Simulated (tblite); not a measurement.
# CH7AlOSSi (SMILES [AlH2][CH](S)O[SiH3]): levels of theory compared

Aim: a comparison of 3 runs (GFN2-xTB, GFN1-xTB, IPEA1-xTB) of CH7AlOSSi. The job is set up through a Python script.

Program for the calculation: tblite 0.8.0.

37 further runs of the same task are left out: 37 set aside as unsound or not needed.

### Step 1. Starting point

The species is CH7AlOSSi (12 atoms), meant as a singlet with charge 0. SMILES: `[AlH2][CH](S)O[SiH3]`. The C2–H8 distance was set to 1.648 Å, away from the relaxed value. At this shape a bond of the SMILES string is far longer than usual.

Bond lengths: Al1–C2 1.967 Å, C2–S3 1.914 Å, C2–O4 1.378 Å, O4–Si5 1.660 Å, Al1–H6 1.584 Å, Al1–H7 1.584 Å, S3–H9 1.347 Å, Si5–H10 1.480 Å, Si5–H11 1.485 Å, Si5–H12 1.488 Å. Some angles: Al1–C2–S3 80.2°, Al1–C2–O4 126.9°, S3–C2–O4 113.8°, C2–O4–Si5 123.6°, C2–Al1–H6 117.6°, C2–Al1–H7 116.8°, C2–S3–H9 95.1°, O4–Si5–H10 105.9°, O4–Si5–H11 111.1°, O4–Si5–H12 109.2°. A long bond or contact: C2–H8 1.648 Å.

### Step 2. Energy and forces at GFN2-xTB (run 1)

script.py reads:

```python
import json
import numpy as np
from tblite.interface import Calculator

symbols = ["Al", "C", "S", "O", "Si", "H", "H", "H", "H", "H", "H", "H"]
numbers = np.array([13, 6, 16, 8, 14, 1, 1, 1, 1, 1, 1, 1])
positions = np.array([  # bohr
    [-2.174257, 2.924820, 3.136785],
    [-0.341600, 0.897333, 0.616079],
    [-2.093754, -1.736946, 2.369178],
    [2.233530, 0.535072, 0.475483],
    [3.582038, -1.689135, -1.278182],
    [-0.877149, 3.322040, 5.805834],
    [-4.745229, 4.173929, 2.250503],
    [-1.731367, 0.727545, -2.164870],
    [-0.572903, -1.700852, 4.409326],
    [6.242962, -0.895262, -1.607751],
    [3.467710, -4.186220, -0.002617],
    [2.251104, -1.853920, -3.749188],
])

calculator = Calculator("GFN2-xTB", numbers, positions, charge=0, uhf=0)
calculator.set("accuracy", 0.1)
wfn = calculator.singlepoint()

print(f"total energy: {wfn.get('energy') * 627.5095:.8f} kcal/mol")
eps = np.atleast_2d(wfn.get("orbital-energies")) * 27.211386
occ = np.atleast_2d(wfn.get("orbital-occupations"))
filled = occ.sum(axis=0) if eps.shape[0] == 1 else occ[0]
homo = np.nonzero(filled > 0.5)[0].max()
print(f"HOMO {eps[0, homo]:.4f} eV")
if homo + 1 < eps.shape[1]:
    print(f"LUMO {eps[0, homo + 1]:.4f} eV, gap {eps[0, homo + 1] - eps[0, homo]:.4f} eV")
mu = wfn.get("dipole") * 2.541746
print(f"|mu|: {np.linalg.norm(mu):.4f} D, components " + " ".join(f"{c:.4f}" for c in mu))
q = wfn.get("charges")
g = wfn.get("gradient")
print("atom     charge      dE/dx        dE/dy        dE/dz   (Eh/bohr)")
for i, s in enumerate(symbols):
    print(f"{s:<2}{i + 1:<3} {q[i]:9.4f} {g[i, 0]:12.7f} {g[i, 1]:12.7f} {g[i, 2]:12.7f}")
print(f"gradient norm {np.linalg.norm(g):.6f} Eh/bohr")
out = {k: np.asarray(wfn.get(k)).tolist() for k in ("energy", "gradient", "charges", "dipole", "orbital-energies", "orbital-occupations")}
out.update(symbols=symbols, positions=(positions * 0.529177210903).tolist())
json.dump(out, open("results.json", "w"))
```

Run with:

```console
$ python script.py
```

What it wrote:

```text
------------------------------------------------------------
  cycle        total energy    energy error   density error
------------------------------------------------------------
      1     -15.56682376092  -1.5644202E+01   5.6593270E-01
      2     -15.78703524776  -2.2021149E-01   3.2315352E-01
      3     -15.79760919244  -1.0573945E-02   1.4618952E-01
      4     -15.80075078086  -3.1415884E-03   4.4540374E-02
      5     -15.80236822727  -1.6174464E-03   2.6691665E-02
      6     -15.80275979101  -3.9156374E-04   1.0305382E-02
      7     -15.80299013577  -2.3034476E-04   3.7570604E-03
      8     -15.80299568213  -5.5463580E-06   2.1529581E-03
      9     -15.80300266717  -6.9850443E-06   4.1322670E-04
     10     -15.80300275940  -9.2223852E-08   3.2449721E-04
     11     -15.80300288776  -1.2836616E-07   9.0279591E-05
     12     -15.80300289123  -3.4690579E-09   6.0251976E-05
     13     -15.80300290005  -8.8178282E-09   1.2061714E-05
     14     -15.80300290018  -1.2778045E-10   3.1521291E-06
     15     -15.80300290018  -5.7749361E-12   1.1136910E-06
------------------------------------------------------------

 total:                                   0.026 sec
total energy: -9916.53444839 kcal/mol
HOMO -10.5333 eV
LUMO -6.8970 eV, gap 3.6364 eV
|mu|: 1.5174 D, components 1.4562 -0.3464 0.2489
atom     charge      dE/dx        dE/dy        dE/dz   (Eh/bohr)
Al1      0.3717    0.0137427   -0.0046875   -0.0004956
C 2      0.0547   -0.0053702   -0.0024515    0.0432791
S 3     -0.1946   -0.0036044   -0.0043781    0.0021378
O 4     -0.3420    0.0226234    0.0139423    0.0157680
Si5      0.5293   -0.0063470    0.0048386    0.0042292
H 6     -0.1281    0.0044370    0.0008422    0.0055369
H 7     -0.1491   -0.0088015    0.0041089   -0.0054090
H 8     -0.0535   -0.0270175   -0.0006067   -0.0565272
H 9      0.1653    0.0007670   -0.0004842    0.0024681
H 10    -0.0887    0.0101757   -0.0014540   -0.0042576
H 11    -0.0798    0.0015962   -0.0074967    0.0017440
H 12    -0.0851   -0.0022014   -0.0021734   -0.0084737
gradient norm 0.086985 Eh/bohr
```

It took 0.41 s on 1 thread of Intel Xeon at 2.50GHz (Skylake/Cascade Lake), shared host.

### Step 3. Energy and gradient at GFN1-xTB (run 2)

geom.xyz reads:

```xyz
12

Al    -1.150567     1.547748     1.659915
C     -0.180767     0.474848     0.326015
S     -1.107967    -0.919152     1.253715
O      1.181933     0.283148     0.251615
Si     1.895533    -0.893852    -0.676385
H     -0.464167     1.757948     3.072315
H     -2.511067     2.208748     1.190915
H     -0.916200     0.385000    -1.145600
H     -0.303167    -0.900052     2.333315
H      3.303633    -0.473752    -0.850785
H      1.835033    -2.215252    -0.001385
H      1.191233    -0.981052    -1.983985
```

job.py reads:

```python
import json
import numpy as np
from tblite.interface import Calculator
from tblite.interface import symbols_to_numbers

symbols = list(map(str, np.loadtxt("geom.xyz", skiprows=2, usecols=0, dtype=str, ndmin=1)))
numbers = np.array(symbols_to_numbers(symbols))
positions = np.loadtxt("geom.xyz", skiprows=2, usecols=(1, 2, 3), ndmin=2) / 0.529177210903

calculator = Calculator("GFN1-xTB", numbers, positions, charge=0, uhf=0)
calculator.set("accuracy", 0.1)
res = calculator.singlepoint()

print(f"total energy: {res.get('energy'):.8f} Eh")
eps = np.atleast_2d(res.get("orbital-energies")) * 27.211386
occ = np.atleast_2d(res.get("orbital-occupations"))
filled = occ.sum(axis=0) if eps.shape[0] == 1 else occ[0]
homo = np.nonzero(filled > 0.5)[0].max()
print(f"HOMO {eps[0, homo]:.4f} eV")
if homo + 1 < eps.shape[1]:
    print(f"LUMO {eps[0, homo + 1]:.4f} eV, gap {eps[0, homo + 1] - eps[0, homo]:.4f} eV")
mu = res.get("dipole") * 2.541746
print(f"|mu|: {np.linalg.norm(mu):.4f} D, components " + " ".join(f"{c:.4f}" for c in mu))
q = res.get("charges")
g = res.get("gradient")
print("atom     charge      dE/dx        dE/dy        dE/dz   (Eh/bohr)")
for i, s in enumerate(symbols):
    print(f"{s:<2}{i + 1:<3} {q[i]:9.4f} {g[i, 0]:12.7f} {g[i, 1]:12.7f} {g[i, 2]:12.7f}")
print(f"gradient norm {np.linalg.norm(g):.6f} Eh/bohr")
out = {k: np.asarray(res.get(k)).tolist() for k in ("energy", "gradient", "charges", "dipole", "orbital-energies", "orbital-occupations")}
out.update(symbols=symbols, positions=(positions * 0.529177210903).tolist())
json.dump(out, open("results.json", "w"))
```

Run with:

```console
$ python job.py
```

What it wrote:

```text
------------------------------------------------------------
  cycle        total energy    energy error   density error
------------------------------------------------------------
      1     -17.30931290277  -1.7378889E+01   4.2342027E-01
      2     -17.42375757401  -1.1444467E-01   2.3036604E-01
      3     -17.42369703460   6.0539417E-05   8.1458620E-02
      4     -17.42435286137  -6.5582678E-04   3.4958459E-02
      5     -17.42689468684  -2.5418255E-03   4.6314400E-03
      6     -17.42691369574  -1.9008903E-05   8.4152886E-04
      7     -17.42691434817  -6.5242744E-07   1.6937470E-04
      8     -17.42691442367  -7.5501763E-08   3.9127264E-05
      9     -17.42691442615  -2.4739961E-09   6.4509563E-06
     10     -17.42691442615  -4.5012882E-12   3.0492062E-06
     11     -17.42691442617  -2.1021407E-11   7.0950704E-07
------------------------------------------------------------

 total:                                   0.024 sec
total energy: -17.42691443 Eh
HOMO -10.7671 eV
LUMO -6.5740 eV, gap 4.1931 eV
|mu|: 1.4527 D, components 0.1396 -1.0834 0.9576
atom     charge      dE/dx        dE/dy        dE/dz   (Eh/bohr)
Al1      0.2774    0.0029988   -0.0010041    0.0019432
C 2      0.1911    0.0416782   -0.0160658    0.0398738
S 3     -0.1161   -0.0101263   -0.0083434   -0.0007441
O 4     -0.3826   -0.0015937    0.0253421    0.0197635
Si5      0.3741   -0.0071357    0.0022407    0.0012234
H 6     -0.1290    0.0055414    0.0011219    0.0077840
H 7     -0.1279   -0.0068846    0.0059142   -0.0046089
H 8     -0.0459   -0.0326113   -0.0008802   -0.0623264
H 9      0.1620    0.0034353    0.0011914    0.0064139
H 10    -0.0620    0.0107146    0.0024694   -0.0025700
H 11    -0.0734   -0.0004375   -0.0101523    0.0043589
H 12    -0.0678   -0.0055792   -0.0018339   -0.0111114
gradient norm 0.102330 Eh/bohr
```

Run time: 0.71 s. Hardware: 1 thread of Intel Xeon at 2.50GHz (Skylake/Cascade Lake), shared host.

### Step 4. Energy and forces at IPEA1-xTB (run 3)

start.xyz reads:

```xyz
12
start geometry
Al    -1.150567     1.547748     1.659915
C     -0.180767     0.474848     0.326015
S     -1.107967    -0.919152     1.253715
O      1.181933     0.283148     0.251615
Si     1.895533    -0.893852    -0.676385
H     -0.464167     1.757948     3.072315
H     -2.511067     2.208748     1.190915
H     -0.916200     0.385000    -1.145600
H     -0.303167    -0.900052     2.333315
H      3.303633    -0.473752    -0.850785
H      1.835033    -2.215252    -0.001385
H      1.191233    -0.981052    -1.983985
```

script.py reads:

```python
import json
import numpy as np
from tblite.interface import Calculator
from tblite.interface import symbols_to_numbers

symbols = list(map(str, np.loadtxt("start.xyz", skiprows=2, usecols=0, dtype=str, ndmin=1)))
numbers = np.array(symbols_to_numbers(symbols))
positions = np.loadtxt("start.xyz", skiprows=2, usecols=(1, 2, 3), ndmin=2) / 0.52917721

calculator = Calculator("IPEA1-xTB", numbers, positions, charge=0, uhf=0)
calculator.set("accuracy", 0.1)
calculator.add("spin-polarization", 1.0)
wfn = calculator.singlepoint()

print(f"E(total): {wfn.get('energy') * 627.5095:.8f} kcal/mol")
eps = np.atleast_2d(wfn.get("orbital-energies")) * 27.211386
occ = np.atleast_2d(wfn.get("orbital-occupations"))
filled = occ.sum(axis=0) if eps.shape[0] == 1 else occ[0]
homo = np.nonzero(filled > 0.5)[0].max()
print("  MO   occupation   energy/eV")
for i in range(max(0, homo - 4), min(eps.shape[1], homo + 5)):
    print(f"{i + 1:4d} {filled[i]:10.4f} {eps[0, i]:12.4f}")
mu = wfn.get("dipole") * 2.541746
print(f"Dipole moment: {np.linalg.norm(mu):.4f} D, components " + " ".join(f"{c:.4f}" for c in mu))
q = wfn.get("charges")
g = wfn.get("gradient")
print("atom     charge      dE/dx        dE/dy        dE/dz   (Eh/bohr)")
for i, s in enumerate(symbols):
    print(f"{s:<2}{i + 1:<3} {q[i]:9.4f} {g[i, 0]:12.7f} {g[i, 1]:12.7f} {g[i, 2]:12.7f}")
print(f"gradient norm {np.linalg.norm(g):.6f} Eh/bohr")
out = {k: np.asarray(wfn.get(k)).tolist() for k in ("energy", "gradient", "charges", "dipole", "orbital-energies", "orbital-occupations")}
out.update(symbols=symbols, positions=(positions * 0.529177210903).tolist())
json.dump(out, open("results.json", "w"))
```

Run with:

```console
$ python script.py
```

What it wrote:

```text
------------------------------------------------------------
  cycle        total energy    energy error   density error
------------------------------------------------------------
      1     -17.93078587981  -1.8020379E+01   2.6259638E-01
      2     -17.97404681492  -4.3260935E-02   1.7074230E-01
      3     -17.84541253198   1.2863428E-01   1.1774427E-01
      4     -18.02375124249  -1.7833871E-01   3.8359566E-02
      5     -18.04059105462  -1.6839812E-02   7.9511329E-03
      6     -18.04153476644  -9.4371182E-04   1.3838786E-03
      7     -18.04154994579  -1.5179349E-05   2.3999647E-04
      8     -18.04154997838  -3.2581323E-08   9.8191057E-05
      9     -18.04154998450  -6.1197483E-09   2.4416012E-05
     10     -18.04154998578  -1.2847536E-09   4.1414517E-06
     11     -18.04154998579  -8.2280849E-12   1.4217602E-06
------------------------------------------------------------

 total:                                   0.048 sec
E(total): -11321.24401081 kcal/mol
  MO   occupation   energy/eV
  11     1.0000     -12.8749
  12     1.0000     -12.6046
  13     1.0000     -12.4668
  14     1.0000     -12.2983
  15     1.0000     -10.9193
  16     0.0000      -6.5597
  17     0.0000      -6.2169
  18     0.0000      -5.6080
  19     0.0000      -5.2580
Dipole moment: 1.8013 D, components 0.3246 -0.2911 1.7477
atom     charge      dE/dx        dE/dy        dE/dz   (Eh/bohr)
Al1      0.2124    0.0082247    0.0000859   -0.0032291
C 2      0.0651    0.0216254   -0.0233529    0.0556553
S 3     -0.0749   -0.0177511   -0.0096518   -0.0076377
O 4     -0.2136    0.0245322    0.0338163    0.0248781
Si5      0.2234   -0.0032545   -0.0019361   -0.0028787
H 6     -0.0945    0.0095330    0.0029619    0.0188965
H 7     -0.0979   -0.0180791    0.0107733   -0.0069793
H 8     -0.0038   -0.0405638    0.0001478   -0.0798200
H 9      0.1318    0.0088716    0.0005650    0.0142286
H 10    -0.0444    0.0193931    0.0057712   -0.0033015
H 11    -0.0484   -0.0012827   -0.0178859    0.0101401
H 12    -0.0553   -0.0112488   -0.0012946   -0.0199523
gradient norm 0.132889 Eh/bohr
```

It took 0.52 s on 1 thread of Intel Xeon at 2.50GHz (Skylake/Cascade Lake), shared host.

### Step 5. Overview of the runs

```csv
run,level,spin polarization,energy (Eh),dipole moment (D),HOMO energy (eV),LUMO energy (eV),wall time
1,GFN2-xTB,–,-15.803003,1.52,-10.53,-6.90,0.41 s
2,GFN1-xTB,–,-17.426914,1.45,-10.77,-6.57,0.71 s
3,IPEA1-xTB,1,-18.041550,1.80,-10.92,-6.56,0.52 s
```

### Step 6. Outcome

| quantity | value |
| --- | --- |
| run 3: total energy | -18.04155 Eh |
| run 3: dipole moment | 1.80 D |
| run 3: HOMO energy | -10.92 eV |
| run 3: LUMO energy | -6.56 eV |
| run 3: HOMO–LUMO gap | 4.36 eV |
| run 3: largest force on an atom | 4.604 eV/Å |

In words: The dipole moment (its size) runs from 1.45 D (GFN1-xTB) to 1.80 D (IPEA1-xTB). The HOMO–LUMO gap runs from 3.64 eV (GFN2-xTB) to 4.36 eV (IPEA1-xTB). Force-field and semi-empirical energies have zeros of their own, so their totals don't compare. All runs together took 1.6 s, the longest 0.71 s.
